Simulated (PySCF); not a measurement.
# SiNH2F2 (SMILES [NH][SiH](F)F) at UB2PLYP/cc-pVDZ

Aim: the vertical ionisation energy of SiNH2F2 at UB2PLYP/cc-pVDZ, from 2 runs. Input form: a Python script.

The calculation is run with PySCF 2.14.0.

## Step 1: Starting point

SiNH2F2 has 6 atoms, charge 0, and is taken as a doublet. SMILES: `[NH][SiH](F)F`. Geometry: relaxed at PBE0-D4/def2-TZVP. This is one conformer, not always the lowest.

Bond lengths: N1–Si2 1.727 Å, Si2–F3 1.580 Å, Si2–F4 1.587 Å, N1–H5 1.021 Å, Si2–H6 1.473 Å. Angles: N1–Si2–F3 107.9°, N1–Si2–F4 114.0°, F3–Si2–F4 106.4°, N1–Si2–H6 109.2°, F3–Si2–H6 109.9°, F4–Si2–H6 109.3°, Si2–N1–H5 116.5°.

## Step 2: The energy at UB2PLYP/cc-pVDZ

Contents of input.py:

```python
from pyscf import gto, dft, mp

molecule = gto.M(
    atom='''
N       -0.025400       1.001700      -0.903700
Si       0.188000      -0.244900       0.273000
F        1.578700      -0.941400      -0.004700
F       -0.908600      -1.390200       0.207400
H       -0.977800       1.156700      -1.236500
H        0.187200       0.354100       1.618300
''',
    spin=1,
    max_memory=1860,
    basis='cc-pvdz',
    charge=0,
    verbose=3,
)

mf = dft.UKS(molecule)
mf.xc = '0.53*HF + 0.47*B88, 0.73*LYP'
mf.grids.level = 5
mf.conv_tol = 1e-10
mf.kernel()
if not mf.converged:
    mf = mf.newton().run(mf.mo_coeff, mf.mo_occ)

pt = mp.MP2(mf, frozen=8).run()
e_final = mf.e_tot + 0.27 * pt.e_corr
print('PT2 part  %.8f' % (0.27 * pt.e_corr))
print('E = %.10f Eh' % e_final)
```

Command:

```sh
$ OMP_NUM_THREADS=1 python input.py
```

What it wrote:

```text
converged SCF energy = -544.68090191778  <S^2> = 0.75411289  2S+1 = 2.0041087
E(UMP2) = -545.396564978068  E_corr = -0.715663060288091
E(SCS-UMP2) = -545.377075009512  E_corr = -0.696173091732627
PT2 part  -0.19322903
E = -544.8741309441 Eh
```

Wall time 27 s (1 thread of Arm Neoverse V2, shared host); peak memory 0.38 GiB.

## Step 3: The singlet cation at the same level

Contents of input.xyz:

```xyz
6

N     -0.025400     1.001700    -0.903700
Si     0.188000    -0.244900     0.273000
F      1.578700    -0.941400    -0.004700
F     -0.908600    -1.390200     0.207400
H     -0.977800     1.156700    -1.236500
H      0.187200     0.354100     1.618300
```

Contents of calc.py:

```python
from pyscf import gto, dft, mp

system = gto.M(
    atom='input.xyz',
    basis='cc-pvdz',
    max_memory=1860,
    charge=1,
    verbose=3,
)

mf = dft.RKS(system, xc='0.53*HF + 0.47*B88, 0.73*LYP')
mf.conv_tol = 1e-10
mf.grids.level = 5
mf.kernel()
if not mf.converged:
    mf = mf.newton().run(mf.mo_coeff, mf.mo_occ)

pt = mp.MP2(mf, frozen=8).run()
e_final = mf.e_tot + 0.27 * pt.e_corr
print('PT2 part  %.8f' % (0.27 * pt.e_corr))
print(f'total energy: {e_final:.8f} hartree')
```

Command:

```sh
$ OMP_NUM_THREADS=1 python calc.py
```

What it wrote:

```text
converged SCF energy = -544.225014804108
E(RMP2) = -544.945248766357  E_corr = -0.720233962249278
E(SCS-RMP2) = -544.931214875428  E_corr = -0.70620007132004
PT2 part  -0.19446317
total energy: -544.41947797 hartree
```

It took 15 s on 1 thread of Arm Neoverse V2, shared host; peak memory 0.36 GiB.

## Step 4: Summary of results

Level: UB2PLYP/cc-pVDZ, 8 core orbitals frozen.

```
                                                                 quantity          value
                                            doublet SiNH2F2: total energy  -544.87413 Eh
                                doublet SiNH2F2: dipole moment (SCF part)         2.05 D
doublet SiNH2F2: HOMO energy (SCF part's orbitals) (highest over α and β)      -10.02 eV
 doublet SiNH2F2: LUMO energy (SCF part's orbitals) (lowest over α and β)       -1.87 eV
                                                    doublet SiNH2F2: ⟨S²⟩          0.754
                                             singlet cation: total energy  -544.41948 Eh
                        singlet cation: HOMO energy (SCF part's orbitals)      -18.96 eV
                        singlet cation: LUMO energy (SCF part's orbitals)      -13.28 eV
                      singlet cation: HOMO–LUMO gap (SCF part's orbitals)        5.68 eV
                       vertical ionisation energy (to the singlet cation)      12.372 eV
```

In words: The vertical ionisation energy comes to 12.37 eV (1194 kJ/mol). Only the singlet of the ionised species was computed; a triplet could lie lower. Mulliken charges (doublet SiNH2F2) run from -0.35 on F4 to +0.97 on Si2.
